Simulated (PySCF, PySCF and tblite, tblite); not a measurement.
**C3H10AsB: a path driven as pyramidal inversion, and NMR exchange**

How fast is pyramidal inversion in C3H10AsB (`C[AsH]B(C)C`), and when do the exchanging lines merge?

Programs: PySCF 2.14.0 with density-fitted response routines of our own, and tblite 0.8.0. All values are computed, except where a source is named. Atoms count from 0 throughout.

## 1. The molecule as given

15 atoms, charge 0, multiplicity 1; geometry from: force field or distance geometry start.

Bonds of the start (Å): As1–B2 2.04, As1–H8 1.58, B2–C3 1.59, B2–C4 1.59, C0–As1 1.98, C0–H5 1.11, C0–H6 1.11, C0–H7 1.10, C3–H10 1.11, C3–H11 1.11, C3–H9 1.12, C4–H12 1.11, C4–H13 1.12, C4–H14 1.11.

## 2. GFN2-xTB relaxation, start minimum

Job settings and geometry (Å):

```
{"job": {"xc": "GFN2-xTB", "basis": "xTB", "kind": "relax"}, "charge": 0, "multiplicity": 1}
C      2.248100    -0.243800     0.203900
As     0.916700    -1.328000    -0.783300
B     -0.617900    -0.080900    -0.302600
C     -1.743100    -0.513700     0.727800
C     -0.718600     1.350800    -0.984800
H      2.404000     0.711700    -0.339600
H      1.872800    -0.022200     1.225900
H      3.202700    -0.793100     0.276200
H      0.686000    -2.274000     0.454800
H     -1.542800    -1.547000     1.112300
H     -1.749900     0.181100     1.592000
H     -2.739600    -0.508700     0.244500
H     -0.685500     2.141700    -0.201800
H      0.136300     1.490900    -1.694700
H     -1.673800     1.443100    -1.552300
```

Started as:

```
OMP_NUM_THREADS=1 python ens_run.py task.json out
```

One launch serves the whole session.

Standard output:

```text
step      E/eV     max force
  0    -410.31562    0.925
  1    -410.39420    0.576
  2    -410.44426    0.347
  3    -410.45062    0.200
  4    -410.45610    0.125
  5    -410.45766    0.121
  6    -410.46013    0.098
  7    -410.46118    0.117
  8    -410.46233    0.085
  9    -410.46312    0.092
 10    -410.46390    0.091
 11    -410.46462    0.098
 12    -410.46541    0.091
 13    -410.46611    0.069
 14    -410.46666    0.062
 15    -410.46713    0.068
 16    -410.46763    0.070
 17    -410.46805    0.065
 18    -410.46834    0.044
 19    -410.46854    0.044
 20    -410.46873    0.044
 21    -410.46893    0.048
 22    -410.46916    0.044
 23    -410.46938    0.055
 24    -410.46961    0.065
 25    -410.46987    0.054
 26    -410.47011    0.056
 27    -410.47032    0.051
 28    -410.47047    0.033
 29    -410.47057    0.033
 30    -410.47068    0.042
 31    -410.47082    0.045
 32    -410.47105    0.042
 33    -410.47142    0.066
 34    -410.47198    0.092
 35    -410.47273    0.111
 36    -410.47370    0.109
 37    -410.47495    0.108
 38    -410.47646    0.122
 39    -410.47800    0.127
 40    -410.47950    0.110
 41    -410.48126    0.110
 42    -410.48369    0.163
 43    -410.48674    0.154
 44    -410.48818    0.117
 45    -410.48667    0.220
 46    -410.49060    0.078
 47    -410.49120    0.062
 48    -410.49261    0.071
 49    -410.49313    0.082
 50    -410.49395    0.068
 51    -410.49471    0.052
 52    -410.49562    0.056
 53    -410.49626    0.048
 54    -410.49666    0.045
 55    -410.49689    0.061
 56    -410.49721    0.059
 57    -410.49758    0.054
 58    -410.49821    0.068
 59    -410.49877    0.066
 60    -410.49958    0.078
 61    -410.50037    0.067
 62    -410.50113    0.058
 63    -410.50162    0.062
 64    -410.50192    0.038
 65    -410.50212    0.038
 66    -410.50226    0.037
 67    -410.50243    0.033
 68    -410.50271    0.040
 69    -410.50306    0.043
 70    -410.50340    0.052
 71    -410.50369    0.040
 72    -410.50391    0.037
 73    -410.50414    0.038
 74    -410.50439    0.036
 75    -410.50465    0.037
 76    -410.50493    0.036
 77    -410.50532    0.039
 78    -410.50583    0.046
 79    -410.50632    0.039
 80    -410.50659    0.023
 81    -410.50670    0.022
 82    -410.50676    0.019
 83    -410.50682    0.013
 84    -410.50687    0.014
 85    -410.50691    0.016
 86    -410.50693    0.016
 87    -410.50697    0.017
 88    -410.50702    0.021
 89    -410.50712    0.028
 90    -410.50728    0.030
 91    -410.50746    0.030
 92    -410.50763    0.036
 93    -410.50779    0.039
 94    -410.50799    0.040
 95    -410.50826    0.040
 96    -410.50861    0.055
 97    -410.50896    0.064
 98    -410.50930    0.058
 99    -410.50957    0.057
100    -410.50985    0.042
101    -410.51005    0.038
102    -410.51014    0.029
103    -410.51020    0.017
104    -410.51023    0.012
105    -410.51026    0.012
106    -410.51028    0.013
107    -410.51031    0.018
108    -410.51037    0.024
109    -410.51046    0.024
110    -410.51055    0.028
111    -410.51063    0.029
112    -410.51071    0.025
113    -410.51078    0.019
114    -410.51086    0.018
115    -410.51092    0.018
116    -410.51099    0.033
117    -410.51107    0.036
118    -410.51118    0.027
119    -410.51128    0.021
120    -410.51138    0.025
121    -410.51153    0.035
122    -410.51176    0.040
123    -410.51204    0.044
124    -410.51239    0.064
125    -410.51269    0.043
126    -410.51315    0.047
127    -410.51350    0.057
128    -410.51373    0.064
129    -410.51420    0.046
130    -410.51455    0.044
131    -410.51475    0.042
132    -410.51501    0.035
133    -410.51515    0.047
134    -410.51533    0.030
135    -410.51550    0.029
136    -410.51582    0.026
137    -410.51592    0.024
138    -410.51613    0.024
139    -410.51620    0.021
140    -410.51629    0.021
141    -410.51637    0.022
142    -410.51645    0.029
143    -410.51652    0.031
144    -410.51659    0.021
145    -410.51664    0.011
146    -410.51669    0.011
147    -410.51670    0.010
148    -410.51673    0.009
149    -410.51674    0.007
150    -410.51675    0.011
151    -410.51676    0.010
152    -410.51677    0.007
153    -410.51678    0.008
154    -410.51679    0.007
155    -410.51679    0.010
156    -410.51680    0.012
157    -410.51681    0.009
158    -410.51683    0.009
159    -410.51684    0.010
160    -410.51686    0.014
161    -410.51688    0.018
162    -410.51692    0.019
163    -410.51698    0.027
164    -410.51706    0.030
165    -410.51718    0.027
166    -410.51735    0.031
167    -410.51757    0.032
168    -410.51781    0.056
169    -410.51632    0.193
170    -410.51815    0.061
171    -410.51836    0.053
172    -410.51872    0.058
173    -410.51907    0.122
174    -410.51943    0.037
175    -410.51967    0.049
176    -410.51995    0.088
177    -410.52027    0.085
178    -410.52068    0.028
179    -410.52082    0.046
180    -410.52099    0.033
181    -410.52121    0.035
182    -410.52138    0.029
183    -410.52146    0.058
184    -410.52159    0.033
185    -410.52169    0.021
186    -410.52179    0.022
187    -410.52183    0.020
188    -410.52189    0.020
189    -410.52197    0.022
190    -410.52204    0.016
191    -410.52209    0.027
192    -410.52215    0.012
193    -410.52217    0.010
194    -410.52220    0.009
195    -410.52222    0.008
196    -410.52223    0.009
197    -410.52224    0.008
198    -410.52225    0.008
199    -410.52226    0.005
200    -410.52226    0.005
201    -410.52227    0.005
202    -410.52227    0.006
203    -410.52228    0.006
204    -410.52228    0.006
205    -410.52229    0.005
206    -410.52230    0.006
207    -410.52230    0.006
208    -410.52231    0.005
209    -410.52231    0.005
210    -410.52232    0.004
211    -410.52232    0.005
212    -410.52232    0.005
213    -410.52232    0.005
214    -410.52233    0.004
215    -410.52233    0.003
216    -410.52233    0.004
217    -410.52233    0.004
218    -410.52233    0.005
219    -410.52234    0.006
220    -410.52234    0.007
221    -410.52235    0.008
222    -410.52236    0.008
223    -410.52237    0.012
224    -410.52239    0.015
225    -410.52242    0.016
226    -410.52244    0.014
227    -410.52244    0.021
228    -410.52246    0.005
229    -410.52246    0.014
230    -410.52247    0.005
231    -410.52248    0.004
232    -410.52248    0.004
233    -410.52249    0.003
234    -410.52249    0.003
```

Gain 0.207 eV; displacement 0.59 Å root mean square.

## 3. Relaxed scan, inversion

Job settings and geometry (Å):

```
{"job": {"xc": "GFN2-xTB", "basis": "xTB", "coordinate": [["t", [8, 0, 2, 1], 0.3333333333333333], ["t", [0, 2, 8, 1], 0.3333333333333333], ["t", [2, 8, 0, 1], 0.3333333333333333]], "kind": "drive"}, "charge": 0, "multiplicity": 1}
C      2.377084    -0.110452     0.082977
As     0.921994    -1.401110    -0.319781
B     -0.668509    -0.166130    -0.169356
C     -2.010610    -0.680613     0.475991
C     -0.614850     1.286020    -0.777158
H      2.560276     0.505999    -0.796447
H      2.127773     0.539197     0.919626
H      3.298585    -0.642665     0.316900
H      0.789495    -1.905594     1.096342
H     -2.062276    -1.765749     0.578541
H     -2.092695    -0.265550     1.483034
H     -2.899857    -0.345773    -0.057765
H      0.203352     1.869414    -0.350600
H     -0.405235     1.226053    -1.848252
H     -1.528943     1.864943    -0.655966
```

Standard output:

```text
point  coordinate     E/eV
  0    -40.900     -410.38568
  1    -29.100     -410.04486
  2    -15.200     -409.68652
  3     -0.200     -409.51817
  4     15.200     -409.69077
  5     28.800     -410.02715
  6     40.800     -410.36833
  7     50.300     -410.51001
```

The highest point is number 3, 20.0 kcal/mol above the first.

## 4. Nudged elastic band, leg 1

Changed since step 3:

```diff
@@ -1,2 +1,2 @@
-{"job": {"xc": "GFN2-xTB", "basis": "xTB", "coordinate": [["t", [8, 0, 2, 1], 0.3333333333333333], ["t", [0, 2, 8, 1], 0.3333333333333333], ["t", [2, 8, 0, 1], 0.3333333333333333]], "kind": "drive"}, "charge": 0, "multiplicity": 1}
+{"job": {"xc": "GFN2-xTB", "basis": "xTB", "kind": "neb"}, "charge": 0, "multiplicity": 1}
 C      2.377084    -0.110452     0.082977
```

Standard output:

```text
image   E - E0 / eV
  0       0.0000
  1       0.8252
  2       0.1092
  3       0.0705
  4       0.0434
  5       0.0122
  6       0.0008
```

The run did not converge, so its numbers are no properties of the molecule.

## 5. Saddle search, leg 1

Job settings and geometry (Å):

```
{"job": {"xc": "GFN2-xTB", "basis": "xTB", "kind": "saddle"}, "charge": 0, "multiplicity": 1}
C      2.654811    -0.155507     0.095558
As     0.838854    -0.819429     0.446225
B     -0.789810    -0.012155     0.012665
C     -2.161488    -0.727208     0.395373
C     -0.761599     1.386791    -0.753685
H      2.615367     0.524029    -0.754942
H      3.070141     0.381757     0.948182
H      3.315734    -0.983877    -0.153869
H      1.004030    -2.112746     1.144626
H     -2.017494    -1.768034     0.693762
H     -2.644691    -0.218042     1.230103
H     -2.876506    -0.715851    -0.426373
H      0.049837     2.031576    -0.408013
H     -0.609264     1.242351    -1.825501
H     -1.687922     1.946345    -0.644112
```

Standard output:

```text
step      E/eV     max force
  0    -409.51817   0.0957
  1    -409.52340   0.1374
  2    -409.52450   0.2774
  3    -409.52671   0.0647
  4    -409.52977   0.0596
  5    -409.53190   0.1529
  6    -409.53170   0.0286
  7    -409.53331   0.0533
  8    -409.53469   0.0667
  9    -409.53607   0.0680
 10    -409.53666   0.0991
 11    -409.53797   0.0302
 12    -409.53872   0.0908
 13    -409.53845   0.0187
 14    -409.53899   0.0270
 15    -409.53934   0.0550
 16    -409.53920   0.0128
 17    -409.53946   0.0117
 18    -409.53978   0.0219
 19    -409.54007   0.0232
 20    -409.54033   0.0233
 21    -409.54061   0.0293
 22    -409.54077   0.0468
 23    -409.54091   0.0105
 24    -409.54073   0.0838
 25    -409.54098   0.0105
 26    -409.54103   0.0035
lowest wavenumbers (cm-1): -425.8 75.2 96.2 100.5 117.3 176.8
```

Point group Cs; 1 imaginary mode, 426i cm⁻¹, carried by H8, B2, As1. Steps downhill from it reached both ends.

## 6. Shieldings, start: PBE0/pcSseg-1 in cyclohexane

Job settings and geometry (Å):

```
{"job": {"kind": "nmr", "xc": "PBE0", "basis": "pcSseg-1", "solvent": "cyclohexane", "pop": false}, "charge": 0, "multiplicity": 1}
C      2.377084    -0.110452     0.082977
As     0.921994    -1.401110    -0.319781
B     -0.668509    -0.166130    -0.169356
C     -2.010610    -0.680613     0.475991
C     -0.614850     1.286020    -0.777158
H      2.560276     0.505999    -0.796447
H      2.127773     0.539197     0.919626
H      3.298585    -0.642665     0.316900
H      0.789495    -1.905594     1.096342
H     -2.062276    -1.765749     0.578541
H     -2.092695    -0.265550     1.483034
H     -2.899857    -0.345773    -0.057765
H      0.203352     1.869414    -0.350600
H     -0.405235     1.226053    -1.848252
H     -1.528943     1.864943    -0.655966
```

Standard output:

```text
coarse grid: 52776 points
cycle   1  E = -2380.2873872515  dE = -6.857e-01  |g| = 8.029e-01  |ddm| = 3.375e+00
cycle   2  E = -2380.2744824171  dE =  1.290e-02  |g| = 6.934e-01  |ddm| = 8.747e-01
cycle   3  E = -2380.3529660786  dE = -7.848e-02  |g| = 1.124e-01  |ddm| = 5.817e-01
cycle   4  E = -2380.3560122133  dE = -3.046e-03  |g| = 2.375e-02  |ddm| = 1.462e-01
cycle   5  E = -2380.3561813668  dE = -1.692e-04  |g| = 6.014e-03  |ddm| = 2.980e-02
cycle   6  E = -2380.3561897507  dE = -8.384e-06  |g| = 1.003e-03  |ddm| = 5.507e-03
final grid: 111632 points
cycle   7  E = -2380.3562106188  dE =  7.314e-08  |g| = 1.163e-03  |ddm| = 2.676e-03
cycle   8  E = -2380.3562103682  dE =  2.505e-07  |g| = 1.498e-03  |ddm| = 2.708e-03
cycle   9  E = -2380.3562110206  dE = -6.524e-07  |g| = 8.453e-05  |ddm| = 1.484e-03
cycle  10  E = -2380.3562110219  dE = -1.312e-09  |g| = 1.680e-05  |ddm| = 8.683e-05
cycle  11  E = -2380.3562110220  dE = -6.548e-11  |g| = 2.654e-06  |ddm| = 1.407e-05
converged SCF energy = -2380.3562110220

GIAO shielding tensors (ppm)
atom      isotropic    diamagn.    paramagn.     s11        s22        s33       span
  0 C      185.352     248.548     -63.196    171.313    189.213    195.529     24.216
  1 As    1650.696    2878.451   -1227.755   1541.606   1629.810   1780.674    239.069
  2 B       -7.436     187.838    -195.274    -89.923    -49.738    117.353    207.277
  3 C      166.359     252.615     -86.255    144.927    170.579    183.573     38.647
  4 C      169.573     253.645     -84.073    146.378    179.443    182.897     36.519
  5 H       30.726      30.374       0.352     25.911     28.119     38.148     12.236
  6 H       30.295      31.260      -0.965     24.540     28.274     38.072     13.531
  7 H       30.780      28.488       2.291     24.595     27.865     39.879     15.284
  8 H       28.366      31.305      -2.939     20.909     25.498     38.691     17.781
  9 H       30.020      30.834      -0.813     25.517     30.931     33.612      8.096
 10 H       30.616      30.364       0.252     27.263     28.725     35.860      8.597
 11 H       30.356      29.949       0.407     26.370     28.794     35.905      9.534
 12 H       30.235      32.215      -1.980     25.228     31.343     34.133      8.904
 13 H       30.439      30.788      -0.349     25.814     30.033     35.469      9.655
 14 H       30.351      31.145      -0.794     26.500     28.985     35.568      9.068
```

Run time: 17 s. Hardware: 1 thread of AMD EPYC 7B13, shared host; peak memory 0.91 GiB.

Key values: HOMO -6.69 eV, LUMO -0.85 eV; dipole 1.47 D.

## 7. Shieldings, saddle of leg 1: PBE0/pcSseg-1 in cyclohexane

Job settings and geometry (Å):

```
{"job": {"kind": "nmr", "xc": "PBE0", "basis": "pcSseg-1", "solvent": "cyclohexane", "pop": false}, "charge": 0, "multiplicity": 1}
C      2.684160    -0.148691     0.174004
As     0.846320    -0.776678     0.470500
B     -0.781667    -0.003850    -0.022356
C     -2.138724    -0.748595     0.355924
C     -0.793258     1.378793    -0.811358
H      2.632674     0.795849    -0.366173
H      3.206302     0.019183     1.116042
H      3.257338    -0.858051    -0.423094
H      0.963573    -2.057098     1.202456
H     -1.961420    -1.683935     0.892021
H     -2.775696    -0.129536     0.986738
H     -2.726719    -0.988932    -0.529157
H      0.209779     1.778193    -0.978535
H     -1.264994     1.280053    -1.788819
H     -1.357667     2.143295    -0.278193
```

Standard output:

```text
coarse grid: 52776 points
cycle   1  E = -2380.2638204333  dE = -5.577e-01  |g| = 8.252e-01  |ddm| = 3.364e+00
cycle   2  E = -2380.2320149785  dE =  3.181e-02  |g| = 7.724e-01  |ddm| = 9.771e-01
cycle   3  E = -2380.3337685752  dE = -1.018e-01  |g| = 1.374e-01  |ddm| = 7.025e-01
cycle   4  E = -2380.3386232150  dE = -4.855e-03  |g| = 4.177e-02  |ddm| = 1.883e-01
cycle   5  E = -2380.3391668315  dE = -5.436e-04  |g| = 9.409e-03  |ddm| = 4.753e-02
cycle   6  E = -2380.3391908614  dE = -2.403e-05  |g| = 1.796e-03  |ddm| = 1.025e-02
cycle   7  E = -2380.3391917172  dE = -8.558e-07  |g| = 8.411e-04  |ddm| = 2.405e-03
final grid: 111632 points
cycle   8  E = -2380.3391961490  dE =  2.268e-09  |g| = 9.385e-04  |ddm| = 1.694e-03
cycle   9  E = -2380.3391960945  dE =  5.450e-08  |g| = 1.069e-03  |ddm| = 1.379e-03
cycle  10  E = -2380.3391963156  dE = -2.211e-07  |g| = 6.917e-05  |ddm| = 7.426e-04
cycle  11  E = -2380.3391963170  dE = -1.393e-09  |g| = 5.465e-06  |ddm| = 6.417e-05
cycle  12  E = -2380.3391963170  dE = -8.640e-12  |g| = 3.795e-06  |ddm| = 9.916e-06
converged SCF energy = -2380.3391963170

GIAO shielding tensors (ppm)
atom      isotropic    diamagn.    paramagn.     s11        s22        s33       span
  0 C      182.568     249.204     -66.636    173.666    180.077    193.962     20.296
  1 As    1514.677    2882.445   -1367.769   1379.477   1404.781   1759.773    380.296
  2 B       41.373     191.169    -149.796     -9.041     16.933    116.225    125.266
  3 C      177.616     251.742     -74.126    161.980    183.483    187.386     25.406
  4 C      179.233     253.010     -73.778    161.419    185.699    190.580     29.160
  5 H       29.837      30.857      -1.020     23.807     28.509     37.195     13.389
  6 H       29.898      28.671       1.227     23.527     27.193     38.975     15.448
  7 H       29.900      28.674       1.226     23.529     27.196     38.975     15.446
  8 H       26.670      31.453      -4.783     18.870     22.718     38.422     19.553
  9 H       30.805      31.234      -0.429     25.536     31.572     35.307      9.771
 10 H       30.956      29.824       1.132     27.289     28.051     37.528     10.239
 11 H       30.954      29.823       1.131     27.284     28.060     37.518     10.234
 12 H       30.497      33.126      -2.629     24.880     31.870     34.741      9.861
 13 H       30.989      30.597       0.392     27.283     27.965     37.720     10.437
 14 H       30.988      30.590       0.398     27.200     28.081     37.682     10.482
```

Wall time 22 s (1 thread of AMD EPYC 7B13, shared host); peak memory 0.91 GiB.

In short: HOMO -5.91 eV, LUMO 0.07 eV; dipole 1.54 D.

Orbitals, density, ELF and potential are computed afterwards from the orbital file.

Frontier orbitals at PBE0/pcSseg-1, with the share of their density that lies nearest to each atom:

```csv
orbital,energy (eV),lies on
HOMO,-5.91,As1 59 %; B2 18 %; H8 8 %
LUMO,0.07,B2 49 %; As1 17 %; H8 6 %
```

ELF in a plane through or near 9 of the atoms.

Values, 10 rows by 14 columns:
```
0.00 0.00 0.00 0.00 0.00 0.00 0.00 0.00 0.00 0.00 0.00 0.00 0.00 0.00
0.00 0.00 0.00 0.00 0.00 0.00 0.00 0.01 0.01 0.00 0.00 0.00 0.00 0.00
0.00 0.00 0.00 0.00 0.00 0.01 0.95 0.77 0.17 0.09 0.01 0.00 0.00 0.00
0.00 0.00 0.01 0.83 0.98 0.00 0.98 0.97 0.18 0.44 0.03 0.00 0.00 0.00
0.00 0.00 0.06 0.81 0.99 0.17 0.04 0.73 0.93 0.15 0.01 0.00 0.00 0.00
0.00 0.01 0.17 0.63 0.21 0.46 0.20 0.62 0.31 0.72 0.46 0.08 0.00 0.00
0.00 0.00 0.04 0.21 0.32 0.18 0.51 0.39 0.48 0.28 0.53 0.09 0.00 0.00
0.00 0.00 0.00 0.00 0.11 0.99 0.99 0.07 0.80 1.00 0.57 0.03 0.00 0.00
0.00 0.00 0.00 0.00 0.06 0.94 0.93 0.02 0.03 0.50 0.04 0.00 0.00 0.00
0.00 0.00 0.00 0.00 0.00 0.00 0.00 0.00 0.00 0.00 0.00 0.00 0.00 0.00
```
The map spans 11.7 Å across and 9.9 Å up, centred on the molecule. Atoms in the plane (x, y in Å): C0 (-2.7, -0.1), As1 (-0.9, -0.9), B2 (0.8, 0.0), C3 (2.1, -0.9), C4 (0.9, 1.6), H5 (-2.6, 1.0), H8 (-1.1, -2.3), H9 (1.9, -2.0), H12 (-0.1, 2.0).

On the surface of density 0.002 e/bohr³ the electrostatic potential runs from -0.90 V near As1 to 0.93 V near H5.

(Part 1 of 2 ends here.)
